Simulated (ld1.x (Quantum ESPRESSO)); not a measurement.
# Rubidium: generating and testing a TM potential

Do these settings give a usable potential? It is generated, then checked for transferability, scattering, ghosts and hardness.

Method: ld1.x (Quantum ESPRESSO) 7.5, PBE, scalar-relativistic.

### Step 1. Starting point

The settings as typed:

```json
{
 "element": "rubidium (Rb, Z = 37)",
 "type": "norm-conserving Troullier–Martins (Kleinman–Bylander form)",
 "frozen core": "[Kr]",
 "valence charge": "1",
 "reference configuration": "4d0 5s0.5 5p0 (charge +0.5)",
 "partial waves": "5s (bound): rc 3.30 bohr; 5p (bound, empty): rc 4.00 bohr; 4d (bound, empty): rc 4.20 bohr",
 "local potential": "the d channel",
 "core correction": "Bessel-smoothed model core inside 1.75 bohr"
}
```

The nodes and maxima of the atom's own shells, from an earlier all-electron run, set the scale for the radii.

All-electron outer shells of the reference configuration (PBE, scalar-relativistic, ld1.x):

| shell | level (eV) | outermost node (bohr) | outermost maximum (bohr) |
| --- | --- | --- | --- |
| 4s | -34.55 | 0.62 | 1.25 |
| 4p | -18.61 | 0.64 | 1.42 |
| 5s | -4.12 | 1.78 | 4.01 |
| 5p | -2.25 | 2.17 | 5.55 |
| 4d | -1.65 | 0.70 | 3.50 |

### Step 2. The generation run

Rb.in

```
 &input
   title='Rb', zed=37., rel=1, dft='PBE', iswitch=3,
   config='[Kr] 4d0 5s0.5 5p0',
   nld=3, rlderiv=4.55, eminld=-2.0, emaxld=5.0, deld=0.02
 /
 &inputp
   pseudotype=2, tm=.true., lloc=2,
   nlcc=.true., new_core_ps=.true., rcore=1.75,
   file_pseudopw='Rb.UPF', file_wfcaegen='ae.wfc', file_wfcncgen='nc.wfc', file_beta='beta', file_chi='chi'
 /
3
5S  1  0   0.50   0.00  3.30  3.30  0.0
5P  2  1   0.00   0.00  4.00  4.00  0.0
4D  3  2   0.00   0.00  4.20  4.20  0.0
 &test
   configts(1)='4d0 5s0.5 5p0'
 /
```

Command:

```bash
$ ld1.x < Rb.in > Rb.out
```

What the program wrote to Rb.out (without the banner and most projector matrices):

```text
     Program LD1 v.7.5
     --------------------------- All-electron run ----------------------------

     Rb
     scalar relativistic calculation

     atomic number is 37.00
     dft =PBE   lsd =0 sic =0 latt =0  beta=0.20 tr2=1.0E-14
     Exchange-correlation= PBE
                           (   1   4   3   4   0   0   0)
     mesh =1219 r(mesh) = 100.89517 a.u. xmin = -7.00 dx = 0.01250
     1 Ry =  13.60569312 eV, c = 137.03599908

     n l     nl                  e(Ry)          e(Ha)          e(eV)
     1 0     1S 1( 2.00)     -1105.1624      -552.5812    -15036.5009
     2 0     2S 1( 2.00)      -147.7997       -73.8999     -2010.9176
     2 1     2P 1( 6.00)      -131.0425       -65.5213     -1782.9246
     3 0     3S 1( 2.00)       -22.0995       -11.0498      -300.6795
     3 1     3P 1( 6.00)       -16.7249        -8.3625      -227.5539
     4 0     4S 1( 2.00)        -2.5397        -1.2699       -34.5550
     4 1     4P 1( 6.00)        -1.3677        -0.6839       -18.6088
     3 2     3D 1(10.00)        -7.8380        -3.9190      -106.6414
     4 2     4D 1( 0.00)        -0.1210        -0.0605        -1.6468
     5 0     5S 1( 0.50)        -0.3029        -0.1515        -4.1214
     5 1     5P 1( 0.00)        -0.1652        -0.0826        -2.2480

     final scf error:  7.1E-15 reached in  37 iterations

     Etot =   -5962.281266 Ry,   -2981.140633 Ha,  -81120.969215 eV

     Ekin =    6106.365069 Ry,    3053.182535 Ha,   83081.329228 eV
     Encl =  -14361.945020 Ry,   -7180.972510 Ha, -195404.216590 eV
     Eh   =    2494.526150 Ry,    1247.263075 Ha,   33939.757290 eV
     Exc  =    -201.227465 Ry,    -100.613733 Ha,   -2737.839143 eV

     normalization and overlap integrals

     s(1S/1S) =  1.000000  <r> =   0.0403  <r2> =    0.0022  r(max) =   0.0264
     s(2S/2S) =  1.000000  <r> =   0.1778  <r2> =    0.0373  r(max) =   0.1498
     s(2P/2P) =  1.000000  <r> =   0.1551  <r2> =    0.0294  r(max) =   0.1196
     s(3S/3S) =  1.000000  <r> =   0.5105  <r2> =    0.2994  r(max) =   0.4500
     s(3P/3P) =  1.000000  <r> =   0.5187  <r2> =    0.3145  r(max) =   0.4444
     s(4S/4S) =  1.000000  <r> =   1.4549  <r2> =    2.4144  r(max) =   1.2543
     s(4P/4P) =  1.000000  <r> =   1.7222  <r2> =    3.4433  r(max) =   1.4213
     s(3D/3D) =  1.000000  <r> =   0.5253  <r2> =    0.3382  r(max) =   0.3922
     s(4D/4D) =  1.000000  <r> =   5.2034  <r2> =   34.5064  r(max) =   3.4959
     s(5S/5S) =  1.000000  <r> =   4.7824  <r2> =   26.0964  r(max) =   4.0112
     s(5P/5P) =  1.000000  <r> =   6.5053  <r2> =   48.2159  r(max) =   5.5516

     ------------------------ End of All-electron run ------------------------

     --------------------- Generating NC pseudopotential ---------------------

      Generating local pot.: lloc=2, matching radius rcloc =   4.2000

      Computing core charge for nlcc:

       r > 1.76 : true rho core
      Core charge pseudized with two Bessel functions
      Integrated core pseudo-charge :  11.08

      Wfc   5S  rcut= 3.284  Using Troullier-Martins method

      Wfc   5P  rcut= 4.011  Using Troullier-Martins method

     ------------------- End of pseudopotential generation -------------------

     [... the all-electron block is printed once more ...]


     Computing logarithmic derivative in   4.57383
     Computing logarithmic derivative in   4.57383
     Computing the partial wave expansion
     R is outside the sphere for l=    0 j= 0.00
     R is outside the sphere for l=    1 j= 0.00
       no projector for channel:   2

     ---------------------- Testing the pseudopotential ----------------------

     Rb
     scalar relativistic calculation

     atomic number is 37.00   valence charge is  1.00
     dft =PBE   lsd =0 sic =0 latt =0  beta=0.20 tr2=1.0E-14
     mesh =1219 r(mesh) = 100.89517 xmin = -7.00 dx = 0.01250

     n l     nl             e AE (Ry)        e PS (Ry)    De AE-PS (Ry)
     3 2     4D   1( 0.00)       -0.12104       -0.12104        0.00000
     1 0     5S   1( 0.50)       -0.30291       -0.30291        0.00000
     2 1     5P   1( 0.00)       -0.16522       -0.16522       -0.00000

     eps = 5.3E-16  iter =  3

     Etot =   -5962.281266 Ry,   -2981.140633 Ha,  -81120.969215 eV
     Etotps =   -12.381782 Ry,      -6.190891 Ha,    -168.462731 eV

     Ekin =       0.056947 Ry,       0.028474 Ha,       0.774807 eV
     Encl =      -0.254508 Ry,      -0.127254 Ha,      -3.462760 eV
     Ehrt =       0.047055 Ry,       0.023527 Ha,       0.640210 eV
     Ecxc =     -12.314892 Ry,      -6.157446 Ha,    -167.552640 eV
     (Ecc =     -12.191961 Ry,      -6.095980 Ha,    -165.880076 eV)
     Epseu=       0.083616 Ry,       0.041808 Ha,       1.137651 eV

     ---------------------- End of pseudopotential test ----------------------
```

Wall time 0.98 s (1 thread of Neoverse-V2, shared host). This counts the later configuration tests of the new file too.

Partial waves on a coarse radial grid (AE all-electron, PS pseudo):

```
r (bohr)    5p AE   5p PS
   0.210   0.0202  0.0021
   0.420   0.0888  0.0083
   0.630   0.0002  0.0181
   0.840  -0.0987  0.0307
   1.050  -0.1573  0.0454
   1.260  -0.1737  0.0613
   1.470  -0.1579  0.0775
   1.680  -0.1212  0.0937
   1.890  -0.0728  0.1099
   2.100  -0.0190  0.1264
   2.310   0.0360  0.1440
   2.520   0.0895  0.1636
   2.730   0.1400  0.1860
   2.940   0.1868  0.2116
   3.150   0.2293  0.2403
   3.360   0.2674  0.2710
   3.570   0.3010  0.3016
   3.780   0.3302  0.3302
   3.990   0.3551  0.3551
   4.200   0.3760  0.3760
   4.410   0.3932  0.3932
   4.620   0.4068  0.4068
   4.830   0.4172  0.4172
   5.040   0.4244  0.4244
   5.250   0.4289  0.4289
   5.460   0.4308  0.4308
```

### Step 3. Testing the new file in other configurations

Rb.test.in

```
 &input
   title='Rb', zed=37., rel=1, dft='PBE', iswitch=2,
   config='[Kr] 4d0 5s0.5 5p0'
 /
 &test
   file_pseudo='Rb.UPF', nconf=5,
   configts(1)='4d0 5s0.5 5p0',
   configts(2)='4d0 5s1 5p0',
   configts(3)='4d0 5s0 5p1',
   configts(4)='4d1 5s0 5p0',
   configts(5)='4d0.5 5s0.5 5p0'
 /
```

Command:

```bash
$ ld1.x < Rb.test.in > Rb.test.out
```

Rb.test.out, the pseudopotential blocks:

```text
     ---------------------- Testing the pseudopotential ----------------------

     Rb
     scalar relativistic calculation

     atomic number is 37.00   valence charge is  1.00
     dft =PBE   lsd =0 sic =0 latt =0  beta=0.20 tr2=1.0E-14
     mesh =1219 r(mesh) = 100.89517 xmin = -7.00 dx = 0.01250

     n l     nl             e AE (Ry)        e PS (Ry)    De AE-PS (Ry)
     3 2     4D   1( 0.00)       -0.12104       -0.12104        0.00000
     1 0     5S   1( 0.50)       -0.30291       -0.30291       -0.00000
     2 1     5P   1( 0.00)       -0.16522       -0.16522       -0.00000

     eps = 2.7E-16  iter =  3

     Etot =   -5962.281266 Ry,   -2981.140633 Ha,  -81120.969215 eV
     Etotps =   -12.381782 Ry,      -6.190891 Ha,    -168.462731 eV

     Ekin =       0.056947 Ry,       0.028474 Ha,       0.774807 eV
     Encl =      -0.254508 Ry,      -0.127254 Ha,      -3.462760 eV
     Ehrt =       0.047055 Ry,       0.023527 Ha,       0.640210 eV
     Ecxc =     -12.314892 Ry,      -6.157446 Ha,    -167.552640 eV
     (Ecc =     -12.191961 Ry,      -6.095980 Ha,    -165.880076 eV)
     Epseu=       0.083616 Ry,       0.041808 Ha,       1.137651 eV

     ---------------------- End of pseudopotential test ----------------------

     ---------------------- Testing the pseudopotential ----------------------

     Rb
     [...]
     n l     nl             e AE (Ry)        e PS (Ry)    De AE-PS (Ry)
     3 2     4D   1( 0.00)        0.00026        0.00008        0.00018
     1 0     5S   1( 1.00)       -0.16400       -0.16288       -0.00113
     2 1     5P   1( 0.00)       -0.05503       -0.05526        0.00023

     eps = 1.1E-16  iter =  9

     Etot =   -5962.397269 Ry,   -2981.198635 Ha,  -81122.547526 eV
     Etotps =   -12.497481 Ry,      -6.248740 Ha,    -170.036888 eV
     dEtot_ae =      -0.116004 Ry
     dEtot_ps =      -0.115698 Ry,   Delta E=      -0.000305 Ry

     [...]
     ---------------------- End of pseudopotential test ----------------------

     ---------------------- Testing the pseudopotential ----------------------

     Rb
     [...]
     n l     nl             e AE (Ry)        e PS (Ry)    De AE-PS (Ry)
     3 2     4D   1( 0.00)       -0.04535       -0.04614        0.00079
     1 0     5S   1( 0.00)       -0.21400       -0.21494        0.00094
     2 1     5P   1( 1.00)       -0.09887       -0.09900        0.00013

     eps = 7.2E-15  iter =  8

     Etot =   -5962.285541 Ry,   -2981.142770 Ha,  -81121.027377 eV
     Etotps =   -12.385885 Ry,      -6.192943 Ha,    -168.518557 eV
     dEtot_ae =      -0.004275 Ry
     dEtot_ps =      -0.004103 Ry,   Delta E=      -0.000172 Ry

     [...]
     ---------------------- End of pseudopotential test ----------------------

     ---------------------- Testing the pseudopotential ----------------------

     Rb
     [...]
     n l     nl             e AE (Ry)        e PS (Ry)    De AE-PS (Ry)
     3 2     4D   1( 1.00)       -0.04597       -0.04629        0.00033
     1 0     5S   1( 0.00)       -0.21044       -0.21093        0.00048
     2 1     5P   1( 0.00)       -0.09738       -0.09782        0.00045

     eps = 5.3E-15  iter = 17

     Etot =   -5962.232612 Ry,   -2981.116306 Ha,  -81120.307241 eV
     Etotps =   -12.333073 Ry,      -6.166537 Ha,    -167.800008 eV
     dEtot_ae =       0.048654 Ry
     dEtot_ps =       0.048709 Ry,   Delta E=      -0.000055 Ry

     [...]
     ---------------------- End of pseudopotential test ----------------------

     ---------------------- Testing the pseudopotential ----------------------

     Rb
     [...]
     n l     nl             e AE (Ry)        e PS (Ry)    De AE-PS (Ry)
     3 2     4D   1( 0.50)       -0.02851       -0.02938        0.00087
     1 0     5S   1( 0.50)       -0.19432       -0.19520        0.00088
     2 1     5P   1( 0.00)       -0.08104       -0.08199        0.00095

     eps = 9.9E-15  iter = 19

     Etot =   -5962.315180 Ry,   -2981.157590 Ha,  -81121.430648 eV
     Etotps =   -12.415690 Ry,      -6.207845 Ha,    -168.924074 eV
     dEtot_ae =      -0.033915 Ry
     dEtot_ps =      -0.033908 Ry,   Delta E=      -0.000007 Ry

     [...]
     ---------------------- End of pseudopotential test ----------------------
```

Energies count from the reference configuration 4d0 5s0.5 5p0; the error is all-electron less pseudo.

```csv
valence configuration,charge,ΔE all-electron (eV),error AE − PS (meV)
4d0 5s1 5p0,0,-1.578,-4.1
4d0 5s0 5p1,0,-0.058,-2.3
4d1 5s0 5p0,0,0.662,-0.7
4d0.5 5s0.5 5p0,0,-0.461,-0.1
```

### Step 4. Does it scatter like the atom?

Taken from the files of the generation run. The phase is arctan(r·u′/u) with u = r·R, unwrapped, with energies in Ry. A pole is an energy at which the radial function vanishes at the test radius. The pseudo phase is shifted by a multiple of π to meet the all-electron one at the reference energy. Levels narrower than the energy grid can be missing from the poles. The last column is the largest difference on the grid between −1 and +1 Ry.

| channel | radius (bohr) | reference (Ry) | poles AE | poles PS | window around the reference with phases within 0.05 rad (Ry) | largest difference near zero (rad) |
| --- | --- | --- | --- | --- | --- | --- |
| s | 4.57 | -0.30 | 0.29, 3.03 | -0.57, 0.31, 2.79 | -0.5 to 1.1 | 3.135 |
| p | 4.57 | -0.17 | -1.36, 0.80, 3.68 | 0.18, 1.09, 3.81 | -1.3 to 0.0 | 3.065 |
| d | 4.57 | -0.12 | 0.15, 1.90, 4.91 | 0.16, 2.21 | below 0.5 | 0.835 |

Phases (rad) along the scan:

```
E (Ry)    s AE    s PS    p AE     p PS
 -2.00   1.394   4.535   1.398   -1.740
 -1.52   1.356   4.497   1.349   -1.771
 -1.04   1.276   4.415  -1.810   -1.826
 -0.56   0.934   1.089  -1.952   -1.963
 -0.08  -1.292  -1.288  -2.947   -2.964
  0.40  -1.612  -1.603  -4.533   -7.431
  0.88  -1.775  -1.754  -4.735   -7.800
  1.36  -2.377  -2.216  -4.863   -7.913
  1.84  -4.372  -4.348  -5.206   -8.044
  2.32  -4.606  -4.620  -7.382   -8.828
  2.80  -4.686  -4.713  -7.722  -10.756
  3.28  -4.739  -4.801  -7.811  -10.923
  3.76  -4.792  -5.081  -7.862  -10.990
  4.24  -4.884  -7.549  -7.908  -11.043
  4.72  -5.301  -7.764  -7.973  -11.113
```

### Step 5. Cutoff and ghost test in a Bessel basis

This step uses the generator's waves and projectors in a separate script. Basis: spherical Bessel functions vanishing at 20 bohr, q² up to the cutoff; potential fixed at the reference.

All-electron valence levels (Ry): 5s -0.3029, 5p -0.1652, 4d -0.1210. The lowest levels of each channel (Ry) by cutoff; the last column sums, over occupied levels, occupation times the distance from the level at 400 Ry. A positive value at high cutoff is not a bound level.

```
cutoff (Ry)     s #1     s #2     p #1     d #1    f #1  Σ f·Δε (mRy)
          6  -0.4572  -0.3017  -0.1650  -0.1125  0.0112           0.6
          8  -0.5641  -0.3027  -0.1651  -0.1199  0.0112           0.1
         10  -0.5696  -0.3027  -0.1651  -0.1208  0.0112           0.1
        400  -0.5715  -0.3029  -0.1652  -0.1210  0.0112           0.0
```

The sum stays within 10 mRy from 6 Ry or less and within 1 mRy from 6 Ry or less. The sum leaves out empty levels, which can need more. Ghost test: ghost state, bound below the all-electron valence or empty levels of the same l: s at -7.8 eV.

### Step 6. Summary of results

```
                                                quantity                          value
               cutoffs for 10 and 1 mRy, occupied levels  6 Ry or less and 6 Ry or less
                                            bound ghosts                  s at -7.78 eV
                            largest test error (AE − PS)      -4.1 meV, for 4d0 5s1 5p0
largest phase difference near zero energy, channels read                      3.135 rad
```

It has a bound ghost (s), a state that the atom doesn't have, and that rules the file out. The worst unpolarised test, 4d0 5s1 5p0, is off by 4.1 meV on 1.6 eV; by total energies transferability rates as very good. Atomic tests can pass in spite of a ghost, since they solve only for the levels asked. By its cutoff, 6 Ry or less for the looser tolerance, it is soft on the atom at that tolerance. Near zero energy the largest phase difference among the channels read is 3.13 rad, in the s channel. A step near π is an extra or missing state, not a misfit of shape. The pseudo curves have poles with no partner nearby in the atom's: s at -0.57 Ry, p at 0.18 Ry. At positive energy that is a spurious or a displaced resonance. All of this concerns the isolated atom, not yet a solid.
